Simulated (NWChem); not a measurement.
C₂H₂BrF; SMILES F/C=C\Br

All runs: NWChem. Structure relaxed at the PBE0/def2-SVP level. Vertical excitations in the gas phase; the lowest state need not have the same character in each row.

```
level                                      lowest excitation, singlet (eV)  oscillator strength of that lowest state  lowest state with f > 0.02, singlet (eV)  orbital gap (eV)
-----------------------------------------  -------------------------------  ----------------------------------------  ----------------------------------------  ----------------
PBE/def2-SVP, TDA                                                     5.66                                     0.003                                      6.54                 …
B3LYP/def2-SVP, TDA                                                   5.88                                     0.003                                      6.96              6.77
CAM-B3LYP/def2-SVP, TDA                                               6.10                                     0.004                                      7.35              9.74
LDA (Slater exchange, VWN5)/def2-SVP, TDA                             5.64                                     0.003                                      6.51              4.95
```

**Question.** Fill in the missing entries.

**Answer.** 
- PBE/def2-SVP, TDA, orbital gap (eV): 5.02
